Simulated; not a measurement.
**GdSe (rocksalt): the equilibrium volume**

Aim: the volume at which the pressure of GdSe (rocksalt) vanishes.

Method: DFT PBE, scalar-relativistic, plane waves, PAW.

### 1 The starting structure

It takes space group Fm-3m (No. 225, cubic). The conventional cell has a = 5.790 Å, b = 5.790 Å, c = 5.790 Å, α = 90.00°, β = 90.00°, γ = 90.00°. Gd (site symmetry m-3m) is surrounded by 6 Se at 2.90 Å. Around Se (site symmetry m-3m) lie 6 Gd at 2.90 Å.

As a file:

```
Gd Se
1.0
     0.00000    2.89509    2.89509
     2.89509    0.00000    2.89509
     2.89509    2.89509    0.00000
Gd Se
1 1
Direct
  0.50000 0.50000 0.50000
  0.00000 0.00000 0.00000
```

Starting moments: Gd 7.00 μB.

### 2 The first run

Contents of input.yaml:

```yaml
crystal:
  lattice:
    - [0.0, 2.8950873739, 2.8950873739]
    - [2.8950873739, 0.0, 2.8950873739]
    - [2.8950873739, 2.8950873739, 0.0]
  atoms:
    - { symbol: Gd, position: [0.5, 0.5, 0.5], spin: 7.0 }
    - { symbol: Se, position: [0.0, 0.0, 0.0] }
basis:
  ecutwfc: 420
  ecutrho_ratio: 4
kpoints:
  mp_grid: { grid: [10, 10, 10] }
hamiltonian:
  xc: pbe
scf:
  occupations: { method: gaussian, width: 0.05 }
output:
  forces: true
  stress: true
  eigenvalues: true
  populations: true
magnetization:
  spin_polarized: true
```

Started as:

```sh
$ dft run input.yaml --threads 2 --pin off --max-ram 2662MiB --backend cpu --events-out ev --progress --plain --runs-dir out
```

Log, shortened:

```text
Warning: RAYON_NUM_THREADS=2 ignored (pool sized by the plan → 2); use --threads N
Gd: projections on atomic orbitals take those of the free atom [Kr 4d10] 4f7 5s2 5p6 5d1 6s2, of charge +0.00 (hamiltonian.pseudopotentials.projection_atoms); the dataset's partial waves leave at most 2.5e-4 of an orbital's norm unspanned inside its sphere
[...]
Pseudopotentials: kind: paw
Pseudopotential: Gd, paw, valence charge 18, recommended cutoff 420 eV (normal), Gd.paw
Pseudopotential: Se, paw, valence charge 16, recommended cutoff 420 eV (normal), Se.paw
Functional definition: PBE
[...]
Crystal: 2 atoms, lattice volume = 48.531 Å³
Basis set: ecut = 420 eV, 941 PW (Γ), exchange–correlation on 60×60×60 points (8 copies of the dense FFT grid, shifted against one another)
Bands: 25, of which v1, the nominal top of the filled ones, is band 17 counted from 1 (16 counted from 0)
Symmetry: 48 space group operations
Space group: Fm-3m (ITA 225), of the structure as read, at distance tolerance 3.6e-5 Å
Magnetic group: BNS 225.116 (UNI 1618), of the structure as read, at distance tolerance 3.6e-5 Å
k-points: 47 of 1000
[...]
Starting moments: Σ|m| = 7 μB on 1 of 2 sites
[...]
SCF iter   1: F=—  HF=-14806.699582 eV  |F-HF|=—  |Δ(HF+E_count)|=         —  Δρ=4.53e-2 (↑4.53e-2 ↓3.75e-2)  dr2=5.74e0  dr2_m=2.96e-2  M=6.648 μB ∫|m|=6.766 μB  β_m=0.30  ethr=3.10e-3  ⟨swp⟩=5.6  Hψ=9118  notcnv=0
[...]
spin=Collinear: Kerker preconditioning applied to the charge; magnetization (m = ρ↑ − ρ↓) channel mixes plain (no charge-response kernel on spin).
[...]
SCF iter  12: F=-14805.012871 eV  HF=-14805.012871 eV  |F-HF|=6.31e-10  |Δ(HF+E_count)|=   2.16e-8  Δρ=7.31e-7 (↑7.31e-7 ↓6.69e-7)  dr2=7.03e-10  dr2_m=1.47e-11  M=6.740 μB ∫|m|=6.856 μB  ethr=3.44e-11  ⟨swp⟩=7.6  Hψ=10259  notcnv=0
[...]
SCF converged after 12 iterations
Magnetization: 6.7403 μB (20.3701 up, 13.6299 down)
Absolute magnetization: 6.8538 μB (∫|ρ↑−ρ↓|, with the PAW one-centre terms)
Spin contamination: 0.0980 ħ² per cell (⟨S²⟩ above its minimum at these occupations)
Per-site moments (μB) at R_I (Å): [(6.745732651133743, 1.1942235417337501), (-0.03397969458726536, 1.1942235417337501)]
Free energy (F): -14805.012871 eV
[...]
E sigma→0 (E₀):  -14805.011313 eV
Entropy (-TS):   -0.003116 eV (-1.558 meV/atom)
Fermi energy:    14.173499 eV
[...]
--- Forces (eV/Å), atoms counted from 1 ---
  atom   1  Gd     0.00000000    -0.00000000     0.00000000
  atom   2  Se    -0.00000000     0.00000000    -0.00000000
[...]
--- Stress (GPa, compression-positive) ---
        2.471588       0.000000       0.000000
        0.000000       2.471588      -0.000000
        0.000000      -0.000000       2.471588
  P = ⅓ Tr σ = 2.4716 GPa (24.716 kbar)
--- Band table (eV; the first three rows and the last of 94) ---
  k-point 0 ↑: bands = ["-34.6149", "-34.6149", "-34.6038", "-34.6038", "-34.6038", "-31.2609", "-8.7238", "-8.7238", "-8.7238", "-0.7115", "9.3002", "9.3002", "9.3002", "9.5961", "9.6371", "9.6371", "9.6371", "11.7983", "11.7983", "11.7983", "14.1008", "14.1008", "14.1008", "14.9220", "14.9220"]
[...]
--- Löwdin populations: 2 sites ---
  site symbol       q [e]    m [muB]
     0     Gd     17.7554     6.7901
     1     Se     16.1788    -0.0322
  spilling = 0.001934 (of n_electrons = 34.000000)
```

It took 5.1 s on 2 threads of Arm Neoverse V2, shared host; peak memory 0.44 GiB.

Result: volume 24.265 Å³/atom, pressure 2.47 GPa, no gap, spin moments in the atoms' spheres Gd 6.75 μB.

### 3 Volume 24.665 Å³/atom

Contents of input.yaml:

```yaml
crystal:
  lattice:
    - [0.0, 2.9109018592, 2.9109018592]
    - [2.9109018592, 0.0, 2.9109018592]
    - [2.9109018592, 2.9109018592, 0.0]
  atoms:
    - { symbol: Gd, position: [0.5, 0.5, 0.5], spin: 7.42 }
    - { symbol: Se, position: [0.0, 0.0, 0.0] }
basis:
  ecutwfc: 420
  ecutrho_ratio: 4
kpoints:
  mp_grid: { grid: [10, 10, 10] }
hamiltonian:
  xc: pbe
scf:
  occupations: { method: gaussian, width: 0.05 }
output:
  forces: true
  stress: true
  eigenvalues: true
  populations: true
magnetization:
  spin_polarized: true
```

Started as:

```sh
$ dft run input.yaml --threads 2 --pin off --max-ram 2662MiB --backend cpu --events-out ev --progress --plain --runs-dir out
```

Log, shortened:

```text
Warning: RAYON_NUM_THREADS=2 ignored (pool sized by the plan → 2); use --threads N
Gd: projections on atomic orbitals take those of the free atom [Kr 4d10] 4f7 5s2 5p6 5d1 6s2, of charge +0.00 (hamiltonian.pseudopotentials.projection_atoms); the dataset's partial waves leave at most 2.5e-4 of an orbital's norm unspanned inside its sphere
[...]
Pseudopotentials: kind: paw
Pseudopotential: Gd, paw, valence charge 18, recommended cutoff 420 eV (normal), Gd.paw
Pseudopotential: Se, paw, valence charge 16, recommended cutoff 420 eV (normal), Se.paw
Functional definition: PBE
[...]
Crystal: 2 atoms, lattice volume = 49.330 Å³
Basis set: ecut = 420 eV, 941 PW (Γ), exchange–correlation on 60×60×60 points (8 copies of the dense FFT grid, shifted against one another)
Bands: 25, of which v1, the nominal top of the filled ones, is band 17 counted from 1 (16 counted from 0)
Symmetry: 48 space group operations
[...]
Absolute magnetization: 6.8518 μB (∫|ρ↑−ρ↓|, with the PAW one-centre terms)
Spin contamination: 0.0961 ħ² per cell (⟨S²⟩ above its minimum at these occupations)
Per-site moments (μB) at R_I (Å): [(6.744741556050444, 1.20074701692), (-0.03397920772444484, 1.20074701692)]
Free energy (F): -14805.022030 eV
[...]
E sigma→0 (E₀):  -14805.020405 eV
Entropy (-TS):   -0.003250 eV (-1.625 meV/atom)
Fermi energy:    13.926685 eV
[...]
--- Forces (eV/Å), atoms counted from 1 ---
  atom   1  Gd     0.00000000     0.00000000    -0.00000000
  atom   2  Se    -0.00000000     0.00000000     0.00000000
[...]
--- Stress (GPa, compression-positive) ---
        1.217853       0.000000      -0.000000
        0.000000       1.217853       0.000000
       -0.000000       0.000000       1.217853
  P = ⅓ Tr σ = 1.2179 GPa (12.179 kbar)
--- Band table (eV; the first three rows and the last of 94) ---
[... band rows left out ...]
[...]
--- Löwdin populations: 2 sites ---
  site symbol       q [e]    m [muB]
     0     Gd     17.7357     6.7898
     1     Se     16.1983    -0.0326
  spilling = 0.001940 (of n_electrons = 34.000000)
```

It took 5.1 s on 2 threads of Arm Neoverse V2, shared host; peak memory 0.43 GiB.

Result: volume 24.665 Å³/atom, pressure 1.22 GPa, metallic, spin moments in the atoms' spheres Gd 6.74 μB.

### 4 Stepping to 25.091 Å³/atom

Changes to input.yaml since step 3:

```diff
@@ -2,5 +2,5 @@
   lattice:
-    - [0.0, 2.9109018592, 2.9109018592]
-    - [2.9109018592, 0.0, 2.9109018592]
-    - [2.9109018592, 2.9109018592, 0.0]
+    - [0.0, 2.9275571215, 2.9275571215]
+    - [2.9275571215, 0.0, 2.9275571215]
+    - [2.9275571215, 2.9275571215, 0.0]
   atoms:
```

Started as:

```sh
$ dft run input.yaml --threads 2 --pin off --max-ram 2662MiB --backend cpu --events-out ev --progress --plain --runs-dir out
```

Log, shortened:

```text
Warning: RAYON_NUM_THREADS=2 ignored (pool sized by the plan → 2); use --threads N
Gd: projections on atomic orbitals take those of the free atom [Kr 4d10] 4f7 5s2 5p6 5d1 6s2, of charge +0.00 (hamiltonian.pseudopotentials.projection_atoms); the dataset's partial waves leave at most 2.5e-4 of an orbital's norm unspanned inside its sphere
[...]
Pseudopotentials: kind: paw
Pseudopotential: Gd, paw, valence charge 18, recommended cutoff 420 eV (normal), Gd.paw
Pseudopotential: Se, paw, valence charge 16, recommended cutoff 420 eV (normal), Se.paw
Functional definition: PBE
[...]
Crystal: 2 atoms, lattice volume = 50.182 Å³
Basis set: ecut = 420 eV, 941 PW (Γ), exchange–correlation on 60×60×60 points (8 copies of the dense FFT grid, shifted against one another)
Bands: 25, of which v1, the nominal top of the filled ones, is band 17 counted from 1 (16 counted from 0)
Symmetry: 48 space group operations
[...]
Absolute magnetization: 6.8497 μB (∫|ρ↑−ρ↓|, with the PAW one-centre terms)
Spin contamination: 0.0941 ħ² per cell (⟨S²⟩ above its minimum at these occupations)
Per-site moments (μB) at R_I (Å): [(6.743514528283389, 1.2076173126187502), (-0.0340171160426682, 1.2076173126187502)]
Free energy (F): -14805.025211 eV
[...]
E sigma→0 (E₀):  -14805.023512 eV
Entropy (-TS):   -0.003396 eV (-1.698 meV/atom)
Fermi energy:    13.672117 eV
[...]
--- Forces (eV/Å), atoms counted from 1 ---
  atom   1  Gd     0.00000000    -0.00000000     0.00000000
  atom   2  Se    -0.00000000     0.00000000    -0.00000000
[...]
--- Stress (GPa, compression-positive) ---
       -0.001486      -0.000000       0.000000
       -0.000000      -0.001486       0.000000
       -0.000000       0.000000      -0.001486
  P = ⅓ Tr σ = -0.0015 GPa (-0.015 kbar)
--- Band table (eV; the first three rows and the last of 94) ---
[... band rows left out ...]
[...]
--- Löwdin populations: 2 sites ---
  site symbol       q [e]    m [muB]
     0     Gd     17.7152     6.7896
     1     Se     16.2186    -0.0330
  spilling = 0.001948 (of n_electrons = 34.000000)
```

Run time: 5.3 s. Hardware: 2 threads of Arm Neoverse V2, shared host; peak memory 0.44 GiB.

Result: volume 25.091 Å³/atom, pressure 0.00 GPa, no gap, spin moments in the atoms' spheres Gd 6.74 μB.

### 5 The way to zero pressure

| step | level | mesh | relaxed | volume (Å³/atom) | pressure (GPa) |
| --- | --- | --- | --- | --- | --- |
| 2 | PBE | 10×10×10 | nothing | 24.265 | 2.47 |
| 3 | PBE | 10×10×10 | nothing | 24.665 | 1.22 |
| 4 | PBE | 10×10×10 | nothing | 25.091 | 0.00 |

The cell before and after:

| cell as typed | before | after | change |
| --- | --- | --- | --- |
| a (Å) | 4.094 | 4.140 | +1.1 % |
| b (Å) | 4.094 | 4.140 | +1.1 % |
| c (Å) | 4.094 | 4.140 | +1.1 % |
| volume (Å³/atom) | 24.265 | 25.091 | +3.4 % |
| shortest distance (Å) | 2.895 | 2.928 | +1.1 % |
| space group | Fm-3m | Fm-3m | same |

### 6 What came out

| quantity | value |
| --- | --- |
| volume | 25.091 Å³/atom |
| pressure | 0.00 GPa |
| conventional cell | a = 5.855 Å, b = 5.855 Å, c = 5.855 Å, α = 90.00°, β = 90.00°, γ = 90.00° |
| gap on the mesh | none (metal) |
| spin moments in spheres | Gd 6.74 μB |

**Reading.** Over the 3 runs shown the cell moved from 24.27 to 25.09 Å³/atom, a change of +3.4 %, where the pressure is zero within 0.01 GPa. Spin–orbit coupling is left out, though the cell holds Gd; it splits the 4f levels.
